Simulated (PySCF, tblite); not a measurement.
**C7H7Se−: geometry, infrared bands and NMR shifts**

Aim: predict the infrared bands and NMR shifts of C7H7Se− (`C#CC[C@@H]1C=C[C@@H]1[Se-]`).

Computed with tblite 0.8.0 and PySCF 2.14.0, with density-fitted response routines of our own, on a single molecule in the gas phase. Atoms are numbered from 0 throughout.

### 1 The molecule as given

15 atoms, charge -1, multiplicity 1; geometry from: force field or distance geometry start.

Bonds of the start (Å): C0–C1 1.22, C1–C2 1.45, C2–C3 1.51, C3–C4 1.46, C4–C5 1.31, C5–C6 1.48, C6–Se7 1.93, C6–C3 1.47, C0–H8 1.05, C2–H9 1.10, C2–H10 1.12, C3–H11 1.13, C4–H12 1.09, C5–H13 1.07, C6–H14 1.13.

### 2 Relaxing the molecule with GFN2-xTB

Job settings and geometry (Å):

```
{"job": {"kind": "relax", "xc": "GFN2-xTB", "basis": "xTB"}, "charge": -1, "multiplicity": 1}
C      3.094100    -0.198500     0.259900
C      2.012400    -0.455400    -0.246800
C      0.718500    -0.770400    -0.819900
C     -0.361400    -0.327700     0.138100
C     -1.703800    -0.610000    -0.358600
C     -2.089800     0.641500    -0.400700
C     -0.770500     1.086900     0.115000
Se     0.121400     2.242700    -1.152500
H      4.021400     0.013000     0.696900
H      0.638400    -0.240100    -1.785300
H      0.588300    -1.874100    -0.949800
H     -0.189500    -0.752500     1.174500
H     -2.223300    -1.535100    -0.623600
H     -2.975900     1.179600    -0.680900
H     -0.884700     1.608000     1.106000
```

Launch:

```
$ OMP_NUM_THREADS=1 python probes_run.py task.json out
```

The driver reads the jobs from task.json and runs them one after another.

**Question.** This job is followed by: GFN2-xTB harmonic vibrations, gas phase; GIAO PBE0/pcSseg-1 NMR shielding, non-relativistic, gas phase. What will the session give for the following? strongest single infrared mode (GFN2-xTB); zero-point energy (GFN2-xTB); 13C shifts against TMS (PBE0/pcSseg-1); 1H shifts against TMS (PBE0/pcSseg-1); 77Se shifts against Me2Se (PBE0/pcSseg-1).

As calculated:

| quantity | value |
| --- | --- |
| strongest single infrared mode (GFN2-xTB) | 3051 cm⁻¹, 112 km/mol |
| zero-point energy (GFN2-xTB) | 69.7 kcal/mol |
| 13C shifts against TMS (PBE0/pcSseg-1) | 159.1, 132.6, 99.8, 65.7, 52.0, 50.9, 23.8 ppm |
| 1H shifts against TMS (PBE0/pcSseg-1) | 6.18, 5.83, 4.88, 2.91, 2.66, 2.40, 0.76 ppm |
| 77Se shifts against Me2Se (PBE0/pcSseg-1) | -113 ppm |

**Reading.** The optimisation took 133 steps and gained 0.482 eV; among the close pairs (by a distance rule), C3–C6 changed most, from 1.473 to 1.559 Å. No mode is imaginary among the 39: a minimum at this level. The strongest single mode, at 3051 cm⁻¹, moves mainly H12. Unscaled tight-binding wavenumbers are off by several per cent, some by more. Its intensities can rank the bands wrongly. At PBE0/pcSseg-1: The largest span, 1223 ppm, is at Se7, where the paramagnetic term is -1130 ppm. Spin-orbit coupling is left out, which matters for shieldings and couplings at and beside the heavy atoms. At PBE0/pcSseg-1 the HOMO lies above zero (+0.12 eV), as often for anions in the gas phase: self-interaction error lifts it, or the electron is held by the finite basis alone; counter-ions and solvent are missing.

Wall-clock with 15 atoms in the input: PBE0/pcSseg-1 NMR shielding in PySCF, 1.7 min, on one thread of Intel Xeon at 2.5 GHz. The hosts were shared with other jobs, which can slow a run.
